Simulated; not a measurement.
# CH4GeOSe: rigid scan of one bond length in Python

How does the energy of CH4GeOSe change as one bond is stretched? Wanted for CH4GeOSe: a rigid scan of one bond length.

Computed with an electronic-structure code, driven from Python. Level of theory: Hartree-Fock/def2-SVP.

### 1 The system

Bond lengths: C1–O2 1.378 Å, O2–Ge3 1.772 Å, C1–Se4 1.913 Å, Ge3–Se4 2.201 Å, C1–H5 1.117 Å, C1–H6 1.167 Å, Ge3–H7 1.608 Å, Ge3–H8 1.539 Å. Angles: C1–O2–Ge3 97.3°, O2–C1–Se4 108.2°, O2–C1–H5 111.0°, O2–C1–H6 109.0°, Se4–C1–H5 112.0°, Se4–C1–H6 112.5°, H5–C1–H6 104.1°, O2–Ge3–Se4 84.3°, O2–Ge3–H7 110.7°, O2–Ge3–H8 112.5°, Se4–Ge3–H7 112.3°, Se4–Ge3–H8 116.9°, H7–Ge3–H8 116.0°, C1–Se4–Ge3 70.2°.

No structure file is read: the coordinates are typed or built in the script.

### 2 The code

scan_ch4geose.py reads:

```python
'''Stretching a bond of CH4GeOSe, the rest held rigid.'''

import dft as az
import matplotlib.pyplot as plt
import numpy as np


def main() -> None:
    geometry_ang = [
        ('C', (-0.7912, 0.8121, 0.1376)),
        ('O', (0.4184, 0.8235, -0.5214)),
        ('Ge', (0.8695, -0.8578, -0.1906)),
        ('Se', (-1.0424, -0.9249, 0.8978)),
        ('H', (-0.8325, 1.617, 0.9104)),
        ('H', (-1.6372, 1.0972, -0.6144)),
        ('H', (2.1362, -0.9216, 0.7973)),
        ('H', (0.9714, -1.7025, -1.4725)),
    ]
    geometry = az.Crystal.molecule()
    for symbol, xyz in geometry_ang:
        geometry = geometry.atom(symbol, xyz)

    symbols = [site.symbol for site in geometry.cartesian_sites]
    start = np.array([site.position_ang for site in geometry.cartesian_sites])
    axis = (start[7] - start[2]) / np.linalg.norm(start[7] - start[2])
    moving = [7]
    lengths, energies = [1.354, 1.415, 1.477, 1.539, 1.6, 1.662, 1.723, 1.816], []
    for length in lengths:
        xyz = start.copy()
        xyz[moving] += (length - np.linalg.norm(start[7] - start[2])) * axis
        point = az.Crystal.molecule()
        for symbol, place in zip(symbols, xyz):
            point = point.atom(symbol, place.tolist())
        calc = point.calculation()
        calc = calc.basis(gaussian='def2-SVP')
        calc = calc.functional('hf')
        data = calc.run().report
        energies.append(data['free_energy_ev'])
        print(f'r = {length:6.3f} A  E = {energies[-1]:.5f} eV  <S^2> = {abs(data["mean_field"]["state"]["spin_squared"]):.3f}')

    # quartic fit about the minimum
    fit = np.polynomial.Polynomial.fit(lengths, np.array(energies) - min(energies), 4).convert()
    roots = [r.real for r in fit.deriv().roots() if abs(r.imag) < 1e-9 and fit.deriv(2)(r.real) > 0]
    r_e = min(roots, key=lambda r: abs(r - lengths[int(np.argmin(energies))]))
    print(f'minimum of the fit at {r_e:.4f} A, force constant {fit.deriv(2)(r_e):.2f} eV/A^2')
    plt.figure(figsize=(4.5, 3))
    plt.plot(lengths, np.array(energies) - min(energies), 'o-')
    plt.xlabel('bond length (A)')
    plt.ylabel('E - E(min) (eV)')
    plt.tight_layout()
    plt.savefig('scan.png', dpi=100)


if __name__ == '__main__':
    main()
```

### 3 Launch

Launch:

```bash
> python scan_ch4geose.py
```

Output:

```text
r =  1.354 A  E = -124889.03897 eV  <S^2> = 0.000
r =  1.415 A  E = -124889.26538 eV  <S^2> = 0.000
r =  1.477 A  E = -124889.37949 eV  <S^2> = 0.000
r =  1.539 A  E = -124889.40308 eV  <S^2> = 0.000
r =  1.600 A  E = -124889.35835 eV  <S^2> = 0.000
r =  1.662 A  E = -124889.26014 eV  <S^2> = 0.000
r =  1.723 A  E = -124889.12424 eV  <S^2> = 0.000
r =  1.816 A  E = -124888.86386 eV  <S^2> = 0.000
minimum of the fit at 1.5264 A, force constant 19.14 eV/A^2
```

Run time: 25 s. Hardware: 1 thread of Arm Neoverse V1, shared host; peak memory 0.35 GiB.

### 4 What each run gave

One row for each of the 8 runs:

| run | distance (Å) | energy from run 4 (eV) | SCF cycles | CPU time (s) |
| --- | --- | --- | --- | --- |
| 1 | 1.35 | 0.3641 | 13 | 3 |
| 2 | 1.42 | 0.1377 | 13 | 3 |
| 3 | 1.48 | 0.0236 | 13 | 3 |
| 4 | 1.54 | 0.0000 | 13 | 3 |
| 5 | 1.60 | 0.0447 | 13 | 3 |
| 6 | 1.66 | 0.1429 | 13 | 2.9 |
| 7 | 1.72 | 0.2788 | 13 | 2.9 |
| 8 | 1.82 | 0.5392 | 13 | 2.9 |

### 5 What came out

| quantity | value |
| --- | --- |
| bond length at the fit's minimum | 1.5264 Å |
| runs compared | 8 |
| range of energy | 0.539 eV |
| lowest point, distance (Å) | 1.54 |

**Reading.** The lowest point, at 1.54, lies inside the range. The ends stand 0.364 and 0.539 eV above it. The distance scanned is the script's pair 2, 7. What to keep in mind:
- The rest of the molecule is held rigid at a force-field or estimated start geometry, and the basis set is modest; single-reference methods fail as a bond breaks.
- The orbitals are restricted, so S² is zero by construction.
